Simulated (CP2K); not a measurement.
# SiPH4ClO2 (SMILES OP[SiH](O)Cl): MNDO

Aim: the vertical singlet–triplet gap of SiPH4ClO2 at MNDO, from 2 runs. 

The results are computed with CP2K 2026.2.

1 further run of the same task is left out (it didn't finish).

## Step 1: The molecule

SiPH4ClO2 has 9 atoms, charge 0, and is taken as a singlet. SMILES: `OP[SiH](O)Cl`. The coordinates come from a GFN2-xTB relaxation. This is one conformer, not always the lowest.

Bond lengths: O1–P2 1.666 Å, P2–Si3 2.256 Å, Si3–O4 1.624 Å, Si3–Cl5 2.009 Å, O1–H6 0.959 Å, P2–H7 1.405 Å, Si3–H8 1.464 Å, O4–H9 0.955 Å. Some angles: O1–P2–Si3 93.3°, P2–Si3–O4 107.5°, P2–Si3–Cl5 109.6°, O4–Si3–Cl5 105.4°, O1–P2–H7 97.8°, Si3–P2–H7 95.1°, P2–O1–H6 112.5°, P2–Si3–H8 116.2°, O4–Si3–H8 108.4°, Cl5–Si3–H8 109.2°.

## Step 2: Energy and forces at MNDO

Contents of molecule.inp:

```
&GLOBAL
 PROJECT_NAME molecule
 RUN_TYPE ENERGY_FORCE
 PRINT_LEVEL MEDIUM
&END GLOBAL

&FORCE_EVAL
 METHOD QUICKSTEP
 &DFT
  &QS
   METHOD MNDO
   EPS_DEFAULT 1.0E-10
   &SE
    &COULOMB
     CUTOFF [angstrom] 50
     RC_RANGE [angstrom] 0
    &END COULOMB
    &EXCHANGE
     CUTOFF [angstrom] 50
     RC_RANGE [angstrom] 0
    &END EXCHANGE
   &END SE
  &END QS
  &POISSON
   PERIODIC NONE
   POISSON_SOLVER ANALYTIC
  &END POISSON
  &SCF
   SCF_GUESS ATOMIC
   EPS_SCF 1.0E-06
   MAX_SCF 80
   ADDED_MOS 4
   &DIAGONALIZATION
    ALGORITHM STANDARD
   &END DIAGONALIZATION
   &MIXING
    METHOD DIRECT_P_MIXING
    ALPHA 0.4
   &END MIXING
  &END SCF
  &PRINT
   &MOMENTS
    PERIODIC F
    REFERENCE COM
    MAX_MOMENT 1
   &END MOMENTS
   &MO ON
    ENERGIES T
    OCCUPATION_NUMBERS T
    NDIGITS 6
    &EACH
     QS_SCF 0
    &END EACH
    ADD_LAST NUMERIC
   &END MO
   &HIRSHFELD OFF
   &END HIRSHFELD
  &END PRINT
 &END DFT
 &SUBSYS
  &CELL
   ABC 10.5 12.9 11.8
   PERIODIC NONE
  &END CELL
  &COORD
   O      0.710890     1.675520     0.156660
   P     -0.119660     0.928080    -1.078550
   Si    -0.222590    -1.045650     0.009650
   O     -0.908580    -0.770230     1.455590
   Cl    -1.481410    -2.280190    -0.952340
   H      0.679350     2.632270     0.093660
   H      0.987340     0.576650    -1.868350
   H      1.052230    -1.730970     0.227140
   H     -0.697580     0.014530     1.956540
  &END COORD
  &TOPOLOGY
   &CENTER_COORDINATES
   &END CENTER_COORDINATES
  &END TOPOLOGY
 &END SUBSYS
 &PRINT
  &FORCES ON
  &END FORCES
 &END PRINT
&END FORCE_EVAL
```

Started as:

```console
$ OMP_NUM_THREADS=1 cp2k.psmp -i molecule.inp > molecule.out 2>&1
```

Standard output, shortened:

```text
CP2K| version string:                                       CP2K version 2026.2
[...]
 GLOBAL| Method name                                                        CP2K
[...]
 GLOBAL| Run type                                                   ENERGY_FORCE
[...]
                             - Atoms:                                          9
[...]
                             - Spherical basis functions:                     24
[...]
 Number of electrons:                                                         32
[...]
     1 P_Mix/Diag. 0.40E+00    0.0     0.83616289       -42.1808772858 -4.22E+01
[...]
    18 DIIS/Diag.  0.99E-07    0.0     0.00000047       -47.8941738531 -3.86E-12
  *** SCF run converged in    18 steps ***
  Core-core repulsion energy [eV]:                           2169.95360311354307
  Core Hamiltonian energy [eV]:                             -2167.95573027289265
  Two-electron integral energy [eV]:                        -2610.52924410259675
  Electronic energy [eV]:                                   -3473.22035232419057
  Total energy [eV]:                                        -1303.26674921064773
  Atomic reference energy [eV]:                              1295.71642074596116
  Heat of formation [kcal/mol]:                              -174.11472450153283
[...]
 SE_DIPOLE| Moment [Debye]         -2.71810804      -1.74742617      -1.00224797
 SE_DIPOLE| Derivative [a.u.]       0.00000000       0.00000000       0.00000000
 ENERGY| Total FORCE_EVAL ( QS ) energy [hartree]            -47.894173853147898
 FORCES| Atomic forces [hartree/bohr]
 FORCES|   Atom     x               y               z               |f|
 FORCES|      1 -2.43694099E-02  3.28440853E-03 -3.33203130E-02   4.14113358E-02
 FORCES|      2  5.36462816E-02 -2.45102931E-03  3.41715272E-02   6.36523711E-02
 FORCES|      3  4.08009079E-02  1.29798124E-02  1.19205751E-02   4.44442316E-02
 FORCES|      4  7.05221153E-03  2.75958251E-02  1.85288983E-02   3.39791602E-02
 FORCES|      5 -2.20103144E-02 -2.26279116E-02 -2.16264083E-02   3.82645771E-02
 FORCES|      6 -1.42879806E-03 -2.04532802E-02 -2.68476586E-03   2.06781552E-02
 FORCES|      7 -2.18507306E-02  7.27854743E-03  8.41235181E-03   2.45193667E-02
 FORCES|      8 -2.22882991E-02  1.58530547E-02 -8.63925207E-03   2.86831710E-02
 FORCES|      9 -9.55184890E-03 -2.14594270E-02 -6.76261323E-03   2.44433582E-02
 FORCES| Sum     1.31838984E-16  4.37150316E-16  4.23272528E-16
 FORCES| Total atomic force                                       6.22608665E-16
[...]
```

It took 0.22 s on 1 thread of Arm Neoverse V2, shared host.

## Step 3: The triplet

Changes to molecule.inp since step 2:

```diff
@@ -1,3 +1,3 @@
 &GLOBAL
- PROJECT_NAME molecule
+ PROJECT molecule
  RUN_TYPE ENERGY_FORCE
@@ -5,6 +5,8 @@
 &END GLOBAL
-
 &FORCE_EVAL
- METHOD QUICKSTEP
+ METHOD QS
  &DFT
+  CHARGE 0
+  MULTIPLICITY 3
+  UKS T
   &QS
@@ -30,4 +32,4 @@
    EPS_SCF 1.0E-06
-   MAX_SCF 80
-   ADDED_MOS 4
+   MAX_SCF 100
+   ADDED_MOS 2
    &DIAGONALIZATION
@@ -61,3 +63,3 @@
   &CELL
-   ABC 10.5 12.9 11.8
+   ABC [angstrom] 10.5 12.9 11.8
    PERIODIC NONE
```

Started as:

```console
$ OMP_NUM_THREADS=1 cp2k.psmp -i molecule.inp -o molecule.out
```

Standard output, shortened:

```text
CP2K| version string:                                       CP2K version 2026.2
[...]
 GLOBAL| Method name                                                        CP2K
[...]
 GLOBAL| Run type                                                   ENERGY_FORCE
[...]
                             - Atoms:                                          9
[...]
                             - Spherical basis functions:                     24
[...]
 Number of electrons:                                                         17
[...]
     1 P_Mix/Diag. 0.40E+00    0.0     0.43155508       -42.1808772858 -4.22E+01
[...]
    28 DIIS/Diag.  0.18E-06    0.0     0.00000042       -47.7949706558  1.25E-12
  *** SCF run converged in    28 steps ***
  Core-core repulsion energy [eV]:                           2169.95360311354307
  Core Hamiltonian energy [eV]:                             -2159.77967602541230
  Two-electron integral energy [eV]:                        -2621.48244002962565
  Electronic energy [eV]:                                   -3470.52089604022513
  Total energy [eV]:                                        -1300.56729292668206
  Atomic reference energy [eV]:                              1295.71642074596116
  Heat of formation [kcal/mol]:                              -111.86377881289026
[...]
 ENERGY| Total FORCE_EVAL ( QS ) energy [hartree]            -47.794970655759307
 FORCES| Atomic forces [hartree/bohr]
 FORCES|   Atom     x               y               z               |f|
 FORCES|      1 -3.47171345E-02  6.96671275E-04 -5.46180617E-02   6.47216922E-02
 FORCES|      2  6.78157046E-02  4.20969493E-02  2.67250004E-02   8.41745127E-02
 FORCES|      3  3.04744295E-02 -3.00383117E-02  3.22985807E-02   5.36114665E-02
 FORCES|      4  5.02129943E-03  2.74721180E-02  2.07970375E-02   3.48202166E-02
 FORCES|      5 -2.21757361E-02 -2.26965057E-02 -2.09506144E-02   3.80239778E-02
 FORCES|      6  4.66708778E-04 -1.86223547E-02  3.53147835E-03   1.89599908E-02
 FORCES|      7 -2.17593133E-02  9.57539128E-03  7.07754866E-03   2.48041837E-02
 FORCES|      8 -1.69285283E-02  1.36801485E-02 -6.70081775E-03   2.27732846E-02
 FORCES|      9 -8.19743016E-03 -2.21641064E-02 -8.16015177E-03   2.50006710E-02
 FORCES| Sum    -2.93168267E-16  8.67361738E-17  2.77555756E-16
 FORCES| Total atomic force                                       4.12926137E-16
[...]
```

It took 0.26 s on 1 thread of Arm Neoverse V2, shared host.

## Step 4: Results

At MNDO:

| quantity | value |
| --- | --- |
| singlet: total energy | -47.89417 Eh |
| singlet: dipole moment | 3.38 D |
| singlet: HOMO energy | -10.27 eV |
| singlet: LUMO energy | -0.75 eV |
| singlet: HOMO–LUMO gap | 9.52 eV |
| singlet: heat of formation at this unrelaxed shape | -174.1 kcal/mol |
| singlet: largest force on an atom | 3.273 eV/Å |
| triplet: total energy | -47.79497 Eh |
| triplet: dipole moment | 5.37 D |
| triplet: HOMO energy (highest over α and β) | -7.67 eV |
| triplet: LUMO energy (lowest over α and β) | -3.49 eV |
| triplet: heat of formation at this unrelaxed shape | -111.9 kcal/mol |
| triplet: largest force on an atom | 4.328 eV/Å |
| vertical energy of the triplet above the singlet | 2.699 eV |

In words: At this shape the triplet lies 2.70 eV (62 kcal/mol) above the singlet. The largest force (singlet) is 3.27 eV/Å: the shape isn't a stationary point for this species at this level.
